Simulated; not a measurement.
**RbRe: one candidate structure**

Aim: relax RbRe from this start, cinnabar type (P3_221, No. 154), and see where it ends.

Program: an electronic-structure code. Level of theory: DFT PBE, scalar-relativistic, plane waves, PAW. These are calculated values, not measurements.

### Step 1. Starting point

Symmetry: P3_221, No. 154, trigonal system. The conventional cell has a = 4.406 Å, b = 4.406 Å, c = 10.095 Å, α = 90.00°, β = 90.00°, γ = 120.00°. Rb (site symmetry 2) is surrounded by 2 Re at 2.52 Å. Re (site symmetry 2) has 2 Rb at 2.52 Å as nearest neighbours.

As a file:

```
CELL_PARAMETERS angstrom
4.40631 0.00000 0.00000
-2.20315 3.81597 0.00000
0.00000 0.00000 10.09464
ATOMIC_POSITIONS crystal
Rb 0.71980 0.00000 0.66667
Rb 0.00000 0.71980 0.33333
Rb 0.28020 0.28020 0.00000
Re 0.48890 0.00000 0.16667
Re 0.00000 0.48890 0.83333
Re 0.51110 0.51110 0.50000
```

### Step 2. A first look at the start

File input.yaml:

```yaml
crystal:
  lattice:
    - [4.4063082775, 0.0, 0.0]
    - [-2.2031541388, 3.8159749052, 0.0]
    - [0.0, 0.0, 10.0946400128]
  atoms:
    - { symbol: Rb, position: [0.7198, 0.0, 0.6666666667] }
    - { symbol: Rb, position: [0.0, 0.7198, 0.3333333333] }
    - { symbol: Rb, position: [0.2802, 0.2802, 0.0] }
    - { symbol: Re, position: [0.4889, 0.0, 0.1666666667] }
    - { symbol: Re, position: [0.0, 0.4889, 0.8333333333] }
    - { symbol: Re, position: [0.5111, 0.5111, 0.5] }
basis:
  ecutwfc: 420
kpoints:
  mp_grid: { grid: [6, 6, 2] }
hamiltonian:
  xc: pbe
scf:
  occupations: { method: gaussian, width: 0.1 }
  lower_state_search: "off"
output:
  forces: true
  stress: true
  eigenvalues: true
```

On the command line:

```
dft run input.yaml --threads 1 --pin off --max-ram 2560MiB --backend cpu --events-out ev --progress --plain --runs-dir out
```

The log of the run, cut to the lines that bear on the results:

```text
Warning: RAYON_NUM_THREADS=1 ignored (pool sized by the plan → 1); use --threads N
[...]
Pseudopotentials: kind: paw
Pseudopotential: Rb, paw, valence charge 9, recommended cutoff 420 eV (normal), Rb.paw
Pseudopotential: Re, paw, valence charge 15, recommended cutoff 420 eV (normal), Re.paw
Functional definition: PBE
[...]
Crystal: 6 atoms, lattice volume = 169.735 Å³
Basis set: ecut = 420 eV, 3363 PW (Γ), exchange–correlation on 60×60×144 points (8 copies of the dense FFT grid, shifted against one another)
Bands: 44, of which v1, the nominal top of the filled ones, is band 36 counted from 1 (35 counted from 0)
Symmetry: 6 space group operations
Space group: P3221 (ITA 154), of the structure as read, at distance tolerance 5.5e-5 Å
[...]
SCF converged after 10 iterations
Free energy (F): -42380.195722 eV
[...]
E sigma→0 (E₀):  -42380.138630 eV
Entropy (-TS):   -0.114183 eV (-19.031 meV/atom)
Fermi energy:    9.281756 eV
[...]
--- Forces (eV/Å), atoms counted from 1 ---
  atom   1  Rb     0.02203211     0.00000000    -0.00000000
  atom   2  Rb    -0.01101605     0.01908037    -0.00000000
  atom   3  Rb    -0.01101605    -0.01908037     0.00000000
  atom   4  Re     1.54923325     0.00000000    -0.00000000
  atom   5  Re    -0.77461662     1.34167535     0.00000000
  atom   6  Re    -0.77461662    -1.34167535     0.00000000
[...]
--- Stress (GPa, compression-positive) ---
        7.194289      -0.000000      -0.000000
       -0.000000       7.194289       0.000000
       -0.000000       0.000000       4.070736
  P = ⅓ Tr σ = 6.1531 GPa (61.531 kbar)
--- Band table (eV; the first three rows and the last of 14) ---
[...]
```

It took 10 s on 1 thread of Arm Neoverse V2, shared host; peak memory 0.38 GiB.

The probe gives pressure 6.2 GPa, largest force 1.55 eV/Å, gap on this mesh none (metal). With stress or forces this large, a rough relaxation on a coarse mesh goes ahead of the careful one.

[end of part 1 of 4]
